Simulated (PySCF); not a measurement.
# C2H2BCl2N: core binding energies at several levels of theory, part 3 of 4

PySCF 2.14.0. Atoms count from 0. Earlier steps stand in the parts before.

## (7) X-ray photoelectron lines: SCAN, X2C

The job: settings as JSON, then the geometry in Å.

```
{"job": {"kind": "xps", "basis": "pcX-1"}, "charge": 0, "multiplicity": 1}
N     -0.425302     2.242706     0.077036
C      0.107050     1.357143    -0.443097
C      0.776426     0.246167    -1.092968
B      2.162807    -0.197536    -0.479038
Cl     2.993330    -1.536220    -1.234059
Cl     2.870045     0.586741     0.898537
H      0.112863    -0.637347    -1.093536
H      0.937923     0.481476    -2.160054
```

With the program's defaults for keys left out, this is: delta-SCF UKS SCAN, pcX-1 on the ionised atom, pcseg-1 elsewhere, spin-free X2C.

The program printed:

```text
ground state, core basis on atom 0 (N), 112 functions
  cycle   1  E = -1079.96070400  |g| = 4.72e-01
  cycle   2  E = -1079.73000089  |g| = 1.09e+00
  cycle   3  E = -1080.00657033  |g| = 2.32e-01
  cycle   4  E = -1080.01915165  |g| = 3.91e-02
  cycle   5  E = -1080.01944047  |g| = 2.12e-02
  cycle   6  E = -1080.01955631  |g| = 5.32e-03
  cycle   7  E = -1080.01956382  |g| = 2.21e-03
  cycle   8  E = -1080.01956100  |g| = 2.51e-04
  E(ground) = -1080.03344359 Eh
hole in N 1s of atom 0
  cycle   1  E = -1064.43132391  |g| = 1.84e+00
  cycle   2  E = -1059.17397656  |g| = 2.93e+00
  cycle   3  E = -1064.33210010  |g| = 1.08e+00
  cycle   4  E = -1064.87158525  |g| = 7.84e-01
  cycle   5  E = -1065.06722379  |g| = 3.56e-01
  cycle   6  E = -1065.11774974  |g| = 7.27e-02
  cycle   7  E = -1065.12063885  |g| = 3.80e-02
  cycle   8  E = -1065.12165046  |g| = 1.26e-02
  cycle   9  E = -1065.12178753  |g| = 9.14e-03
  cycle  10  E = -1065.12188141  |g| = 4.26e-03
  cycle  11  E = -1065.12191529  |g| = 1.65e-03
  cycle  12  E = -1065.12191777  |g| = 5.40e-04
  cycle  13  E = -1065.12191854  |g| = 3.20e-04
  E(ion) = -1065.13581363 Eh   <S^2> = 0.8111   hole on atom = 1.000   binding energy = 405.385 eV
ground state, core basis on atom 1 (C), 112 functions
  cycle   1  E = -1080.01517942  |g| = 7.54e-02
  cycle   2  E = -1080.00524279  |g| = 2.22e-01
  cycle   3  E = -1080.01635029  |g| = 1.02e-02
  cycle   4  E = -1080.01636792  |g| = 5.60e-03
  cycle   5  E = -1080.01637725  |g| = 1.32e-03
  cycle   6  E = -1080.01637612  |g| = 3.56e-04
  E(ground) = -1080.03361492 Eh
hole in C 1s of atom 1
  cycle   1  E = -1068.72636816  |g| = 1.50e+00
  cycle   2  E = -1062.33541464  |g| = 2.82e+00
  cycle   3  E = -1064.91724193  |g| = 1.82e+00
  cycle   4  E = -1068.63515098  |g| = 1.14e+00
  cycle   5  E = -1069.24442961  |g| = 1.61e-01
  cycle   6  E = -1069.25361862  |g| = 1.19e-01
  cycle   7  E = -1069.26021061  |g| = 4.46e-02
  cycle   8  E = -1069.26122897  |g| = 1.91e-02
  cycle   9  E = -1069.26142879  |g| = 9.59e-03
  cycle  10  E = -1069.26152451  |g| = 3.82e-03
  cycle  11  E = -1069.26157382  |g| = 2.57e-03
  cycle  12  E = -1069.26159025  |g| = 1.24e-03
  cycle  13  E = -1069.26159132  |g| = 5.33e-04
  cycle  14  E = -1069.26159148  |g| = 1.53e-04
  E(ion) = -1069.27715255 Eh   <S^2> = 0.8231   hole on atom = 1.000   binding energy = 292.698 eV
ground state, core basis on atom 2 (C), 112 functions
  cycle   1  E = -1080.01724877  |g| = 5.07e-02
  cycle   2  E = -1080.01517699  |g| = 1.08e-01
  cycle   3  E = -1080.01760064  |g| = 2.86e-02
  cycle   4  E = -1080.01778982  |g| = 3.98e-03
  cycle   5  E = -1080.01779347  |g| = 1.71e-03
  cycle   6  E = -1080.01779594  |g| = 2.61e-04
  E(ground) = -1080.03320389 Eh
hole in C 1s of atom 2
  cycle   1  E = -1068.70899346  |g| = 1.51e+00
  cycle   2  E = -1067.46812439  |g| = 2.15e+00
  cycle   3  E = -1068.82003089  |g| = 9.66e-01
  cycle   4  E = -1069.12948107  |g| = 5.48e-01
  cycle   5  E = -1069.25766118  |g| = 1.32e-01
  cycle   6  E = -1069.26461953  |g| = 6.36e-02
  cycle   7  E = -1069.26687040  |g| = 9.70e-03
  cycle   8  E = -1069.26693053  |g| = 3.36e-03
  cycle   9  E = -1069.26694517  |g| = 1.72e-03
  cycle  10  E = -1069.26695269  |g| = 1.01e-03
  cycle  11  E = -1069.26695406  |g| = 6.01e-04
  cycle  12  E = -1069.26695576  |g| = 3.92e-04
  E(ion) = -1069.28066484 Eh   <S^2> = 0.7677   hole on atom = 1.000   binding energy = 292.591 eV
ground state, core basis on atom 3 (B), 112 functions
  cycle   1  E = -1080.01338322  |g| = 3.74e-02
  cycle   2  E = -1080.01281340  |g| = 5.60e-02
  cycle   3  E = -1080.01353014  |g| = 2.35e-02
  cycle   4  E = -1080.01364207  |g| = 8.29e-03
  cycle   5  E = -1080.01365511  |g| = 2.21e-03
  cycle   6  E = -1080.01365634  |g| = 1.49e-04
  E(ground) = -1080.03092353 Eh
hole in B 1s of atom 3
  cycle   1  E = -1072.27835334  |g| = 1.18e+00
  cycle   2  E = -1068.72859642  |g| = 2.54e+00
  cycle   3  E = -1072.18381422  |g| = 1.01e+00
  cycle   4  E = -1072.57457621  |g| = 5.16e-01
  cycle   5  E = -1072.67913864  |g| = 1.94e-01
  cycle   6  E = -1072.69851621  |g| = 4.87e-02
  cycle   7  E = -1072.69967150  |g| = 2.28e-02
  cycle   8  E = -1072.70001093  |g| = 1.68e-02
  cycle   9  E = -1072.70013195  |g| = 6.68e-03
  cycle  10  E = -1072.70022175  |g| = 1.48e-02
  cycle  11  E = -1072.70012614  |g| = 1.25e-02
  cycle  12  E = -1072.70015745  |g| = 4.42e-03
  cycle  13  E = -1072.70016877  |g| = 2.59e-02
  cycle  14  E = -1072.70015042  |g| = 1.49e-02
  cycle  15  E = -1072.70016410  |g| = 5.91e-03
  cycle  16  E = -1072.70016251  |g| = 4.79e-03
  cycle  17  E = -1072.70016347  |g| = 3.30e-03
  cycle  18  E = -1072.70016261  |g| = 2.26e-03
  cycle  19  E = -1072.70016194  |g| = 2.48e-03
  cycle  20  E = -1072.70016213  |g| = 3.38e-03
  cycle  21  E = -1072.70016262  |g| = 1.79e-03
  cycle  22  E = -1072.70016128  |g| = 1.11e-03
  cycle  23  E = -1072.70016158  |g| = 8.64e-04
  cycle  24  E = -1072.70016182  |g| = 1.29e-03
  cycle  25  E = -1072.70015949  |g| = 2.36e-03
  cycle  26  E = -1072.70016042  |g| = 1.70e-03
  cycle  27  E = -1072.70016029  |g| = 1.16e-03
  cycle  28  E = -1072.70016024  |g| = 3.12e-04
  E(ion) = -1072.71326220 Eh   <S^2> = 0.8237   hole on atom = 0.992   binding energy = 199.124 eV
ground state, core basis on atom 4 (Cl), 124 functions
  cycle   1  E = -1080.19936828  |g| = 3.13e-01
  cycle   2  E = -1080.19950770  |g| = 2.52e-02
  cycle   3  E = -1080.19944705  |g| = 1.98e-02
  cycle   4  E = -1080.19946671  |g| = 1.96e-02
  cycle   5  E = -1080.19954177  |g| = 5.79e-03
  cycle   6  E = -1080.19955352  |g| = 4.33e-04
  E(ground) = -1080.19906806 Eh
hole in Cl 1s of atom 4
  cycle   1  E = -974.95941591  |g| = 5.47e+00
  cycle   2  E = -975.35577961  |g| = 2.16e+00
  cycle   3  E = -975.74312452  |g| = 9.27e-01
  cycle   4  E = -975.94557735  |g| = 7.03e-01
  cycle   5  E = -976.15690141  |g| = 2.93e-01
  cycle   6  E = -976.19231095  |g| = 9.29e-02
  cycle   7  E = -976.19680153  |g| = 3.24e-02
  cycle   8  E = -976.19737177  |g| = 6.87e-03
  cycle   9  E = -976.19739689  |g| = 1.49e-03
  cycle  10  E = -976.19739907  |g| = 5.73e-04
  cycle  11  E = -976.19739835  |g| = 1.78e-04
  E(ion) = -976.20591444 Eh   <S^2> = 0.7522   hole on atom = 1.000   binding energy = 2829.798 eV
hole in Cl 2p of atom 4
  cycle   1  E = -1072.09391288  |g| = 1.70e+00
  cycle   2  E = -1072.04181070  |g| = 1.26e+00
  cycle   3  E = -1072.41155532  |g| = 4.80e-01
  cycle   4  E = -1072.49848121  |g| = 3.27e-01
  cycle   5  E = -1072.53683825  |g| = 1.57e-01
  cycle   6  E = -1072.54876935  |g| = 3.53e-02
  cycle   7  E = -1072.54941873  |g| = 7.31e-03
  cycle   8  E = -1072.54944853  |g| = 1.70e-03
  cycle   9  E = -1072.54944865  |g| = 6.85e-04
  cycle  10  E = -1072.54944962  |g| = 2.02e-04
  E(ion) = -1072.55909780 Eh   <S^2> = 0.7515   hole on atom = 1.001   binding energy = 207.894 eV
  2p3/2 = 207.297 eV   2p1/2 = 208.940 eV
```

Wall time 43 s (1 thread of Arm Neoverse N1, shared host); peak memory 0.46 GiB.

The holes in one table. −ε is the ground-state orbital energy:

| hole | stands for | environment | ΔSCF (eV; 2p as the shell's mean) | −ε (eV) | ⟨S²⟩ |
| --- | --- | --- | --- | --- | --- |
| N1s on N0 | N0 | nitrile nitrogen | 405.39 | 386.0 | 0.811 |
| C1s on C1 | C1 | nitrile carbon | 292.70 | 274.8 | 0.823 |
| C1s on C2 | C2 | sp3 CH2 bonded to B, α to a nitrile | 292.59 | 275.4 | 0.768 |
| B1s on B3 | B3 | boron bonded to C, 2 Cl | 199.12 | 183.5 | 0.824 |
| Cl1s on Cl4 | Cl4, Cl5 | chlorine bonded to B | 2829.80 | 2764.8 | 0.752 |
| Cl2p on Cl4 | Cl4, Cl5 | chlorine bonded to B | 207.84 | 194.6 | 0.752 |

Each hole run stands for the others of its class of like atoms.

With the spin-orbit splitting: Cl4 2p3/2 207.30, 2p1/2 208.94 eV. The table gives each 2p level as the mean over the whole 2p shell (two parts 2p3/2, one part 2p1/2), which differs a little from the single hole in the log.

## (8) X-ray photoelectron lines: SCAN, X2C

The job, as its differences from that of step 7:

```diff
@@ -1,2 +1,2 @@
-{"job": {"kind": "xps", "basis": "pcX-1"}, "charge": 0, "multiplicity": 1}
+{"job": {"kind": "xps", "basis": "def2-TZVP"}, "charge": 0, "multiplicity": 1}
 N     -0.425302     2.242706     0.077036
```

Method: delta-SCF UKS SCAN, def2-TZVP on the ionised atom, pcseg-1 elsewhere, spin-free X2C.

The program printed:

```text
ground state, core basis on atom 0 (N), 119 functions
  cycle   1  E = -1079.98721904  |g| = 4.88e-01
  cycle   2  E = -1079.73836045  |g| = 1.13e+00
  cycle   3  E = -1080.03516793  |g| = 2.42e-01
  cycle   4  E = -1080.04898372  |g| = 3.81e-02
  cycle   5  E = -1080.04925993  |g| = 2.14e-02
  cycle   6  E = -1080.04938212  |g| = 4.33e-03
  cycle   7  E = -1080.04938453  |g| = 1.69e-03
  cycle   8  E = -1080.04938762  |g| = 2.84e-04
  E(ground) = -1080.06384340 Eh
hole in N 1s of atom 0
  cycle   1  E = -1064.45745338  |g| = 1.78e+00
  cycle   2  E = -1059.15335313  |g| = 2.77e+00
  cycle   3  E = -1064.19243436  |g| = 1.15e+00
  cycle   4  E = -1064.96093000  |g| = 6.36e-01
  cycle   5  E = -1065.06236373  |g| = 4.08e-01
  cycle   6  E = -1065.13068460  |g| = 5.80e-02
  cycle   7  E = -1065.13241222  |g| = 3.42e-02
  cycle   8  E = -1065.13327978  |g| = 1.06e-02
  cycle   9  E = -1065.13340109  |g| = 9.10e-03
  cycle  10  E = -1065.13349589  |g| = 4.48e-03
  cycle  11  E = -1065.13352356  |g| = 1.99e-03
  cycle  12  E = -1065.13353093  |g| = 7.82e-04
  cycle  13  E = -1065.13353152  |g| = 4.02e-04
  E(ion) = -1065.14760169 Eh   <S^2> = 0.8107   hole on atom = 1.000   binding energy = 405.892 eV
ground state, core basis on atom 1 (C), 119 functions
  cycle   1  E = -1080.03985819  |g| = 2.31e-02
  cycle   2  E = -1080.03915017  |g| = 6.03e-02
  cycle   3  E = -1080.03996028  |g| = 7.80e-03
  cycle   4  E = -1080.03997461  |g| = 2.15e-03
  cycle   5  E = -1080.03997364  |g| = 7.85e-04
  cycle   6  E = -1080.03997475  |g| = 2.30e-04
  E(ground) = -1080.05787644 Eh
hole in C 1s of atom 1
  cycle   1  E = -1068.74886173  |g| = 1.46e+00
  cycle   2  E = -1062.37700588  |g| = 2.69e+00
  cycle   3  E = -1064.86282445  |g| = 1.86e+00
  cycle   4  E = -1068.70164502  |g| = 1.09e+00
  cycle   5  E = -1069.26531681  |g| = 1.03e-01
  cycle   6  E = -1069.26781145  |g| = 8.56e-02
  cycle   7  E = -1069.27135173  |g| = 2.95e-02
  cycle   8  E = -1069.27185274  |g| = 1.54e-02
  cycle   9  E = -1069.27202192  |g| = 6.81e-03
  cycle  10  E = -1069.27211386  |g| = 3.58e-03
  cycle  11  E = -1069.27215322  |g| = 2.85e-03
  cycle  12  E = -1069.27216649  |g| = 1.18e-03
  cycle  13  E = -1069.27216917  |g| = 2.56e-04
  E(ion) = -1069.28797241 Eh   <S^2> = 0.8156   hole on atom = 1.000   binding energy = 293.064 eV
ground state, core basis on atom 2 (C), 119 functions
  cycle   1  E = -1080.03587022  |g| = 3.03e-02
  cycle   2  E = -1080.03471324  |g| = 7.70e-02
  cycle   3  E = -1080.03603473  |g| = 1.13e-02
  cycle   4  E = -1080.03606515  |g| = 2.42e-03
  cycle   5  E = -1080.03606827  |g| = 3.33e-04
  E(ground) = -1080.05191754 Eh
hole in C 1s of atom 2
  cycle   1  E = -1068.72716346  |g| = 1.47e+00
  cycle   2  E = -1067.47311738  |g| = 2.06e+00
  cycle   3  E = -1068.78662590  |g| = 1.00e+00
  cycle   4  E = -1069.14952083  |g| = 5.20e-01
  cycle   5  E = -1069.26226248  |g| = 1.38e-01
  cycle   6  E = -1069.27041025  |g| = 6.11e-02
  cycle   7  E = -1069.27243573  |g| = 1.06e-02
  cycle   8  E = -1069.27251021  |g| = 3.52e-03
  cycle   9  E = -1069.27252418  |g| = 1.83e-03
  cycle  10  E = -1069.27253032  |g| = 1.06e-03
  cycle  11  E = -1069.27253442  |g| = 5.39e-04
  cycle  12  E = -1069.27253625  |g| = 2.87e-04
  E(ion) = -1069.28627723 Eh   <S^2> = 0.7670   hole on atom = 1.000   binding energy = 292.948 eV
ground state, core basis on atom 3 (B), 119 functions
  cycle   1  E = -1080.03410894  |g| = 5.99e-02
  cycle   2  E = -1080.03180544  |g| = 1.07e-01
  cycle   3  E = -1080.03502206  |g| = 1.92e-02
  cycle   4  E = -1080.03509527  |g| = 6.68e-03
  cycle   5  E = -1080.03510870  |g| = 8.11e-04
  cycle   6  E = -1080.03510544  |g| = 1.80e-04
  E(ground) = -1080.05227241 Eh
hole in B 1s of atom 3
  cycle   1  E = -1072.30070310  |g| = 1.16e+00
  cycle   2  E = -1068.73870096  |g| = 2.45e+00
  cycle   3  E = -1072.16158898  |g| = 1.04e+00
  cycle   4  E = -1072.59460894  |g| = 4.86e-01
  cycle   5  E = -1072.68784475  |g| = 2.05e-01
  cycle   6  E = -1072.70862078  |g| = 3.74e-02
  cycle   7  E = -1072.70898212  |g| = 2.76e-02
  cycle   8  E = -1072.70956567  |g| = 8.58e-03
  cycle   9  E = -1072.70965323  |g| = 5.59e-03
  cycle  10  E = -1072.70970240  |g| = 3.13e-03
  cycle  11  E = -1072.70971769  |g| = 1.89e-03
  cycle  12  E = -1072.70972186  |g| = 7.24e-04
  cycle  13  E = -1072.70972198  |g| = 2.68e-04
  E(ion) = -1072.72296682 Eh   <S^2> = 0.8133   hole on atom = 0.999   binding energy = 199.441 eV
ground state, core basis on atom 4 (Cl), 121 functions
  cycle   1  E = -1080.04757719  |g| = 4.30e-02
  cycle   2  E = -1080.04763732  |g| = 2.95e-02
  cycle   3  E = -1080.04775493  |g| = 1.77e-02
  cycle   4  E = -1080.04782175  |g| = 6.21e-03
  cycle   5  E = -1080.04783113  |g| = 9.68e-04
  cycle   6  E = -1080.04783083  |g| = 1.90e-04
  E(ground) = -1080.04635342 Eh
hole in Cl 1s of atom 4
  cycle   1  E = -974.80039321  |g| = 3.72e+00
  cycle   2  E = -973.02582944  |g| = 2.50e+00
  cycle   3  E = -964.00146501  |g| = 3.17e+00
  cycle   4  E = -975.79859743  |g| = 4.09e-01
  cycle   5  E = -975.55067011  |g| = 8.21e-01
  cycle   6  E = -975.88317662  |g| = 1.27e-01
  cycle   7  E = -975.88984429  |g| = 4.93e-02
  cycle   8  E = -975.89106895  |g| = 1.26e-02
  cycle   9  E = -975.89115821  |g| = 4.62e-03
  cycle  10  E = -975.89117303  |g| = 9.93e-04
  cycle  11  E = -975.89117308  |g| = 3.22e-04
  E(ion) = -975.90179798 Eh   <S^2> = 0.7519   hole on atom = 1.000   binding energy = 2833.918 eV
hole in Cl 2p of atom 4
  cycle   1  E = -1071.93514352  |g| = 1.62e+00
  cycle   2  E = -1070.11253054  |g| = 2.05e+00
  cycle   3  E = -1071.85821558  |g| = 9.38e-01
  cycle   4  E = -1072.22580271  |g| = 5.70e-01
  cycle   5  E = -1072.31624036  |g| = 3.69e-01
  cycle   6  E = -1072.37736990  |g| = 9.17e-02
  cycle   7  E = -1072.38152824  |g| = 2.51e-02
  cycle   8  E = -1072.38190422  |g| = 4.89e-03
  cycle   9  E = -1072.38191601  |g| = 1.91e-03
  cycle  10  E = -1072.38191571  |g| = 4.33e-04
  E(ion) = -1072.39089164 Eh   <S^2> = 0.7514   hole on atom = 1.001   binding energy = 208.316 eV
  2p3/2 = 207.735 eV   2p1/2 = 209.356 eV
```

It took 45 s on 1 thread of Arm Neoverse N1, shared host; peak memory 0.46 GiB.

The holes in one table. −ε is the ground-state orbital energy:

| hole | stands for | environment | ΔSCF (eV; 2p as the shell's mean) | −ε (eV) | ⟨S²⟩ |
| --- | --- | --- | --- | --- | --- |
| N1s on N0 | N0 | nitrile nitrogen | 405.89 | 386.1 | 0.811 |
| C1s on C1 | C1 | nitrile carbon | 293.06 | 274.8 | 0.816 |
| C1s on C2 | C2 | sp3 CH2 bonded to B, α to a nitrile | 292.95 | 275.4 | 0.767 |
| B1s on B3 | B3 | boron bonded to C, 2 Cl | 199.44 | 183.5 | 0.813 |
| Cl1s on Cl4 | Cl4, Cl5 | chlorine bonded to B | 2833.92 | 2765.4 | 0.752 |
| Cl2p on Cl4 | Cl4, Cl5 | chlorine bonded to B | 208.28 | 194.7 | 0.751 |

Each hole run stands for the others of its class of like atoms.

With the spin-orbit splitting: Cl4 2p3/2 207.73, 2p1/2 209.36 eV. The table gives each 2p level as the mean over the whole 2p shell (two parts 2p3/2, one part 2p1/2), which differs a little from the single hole in the log.

[end of part 3 of 4]
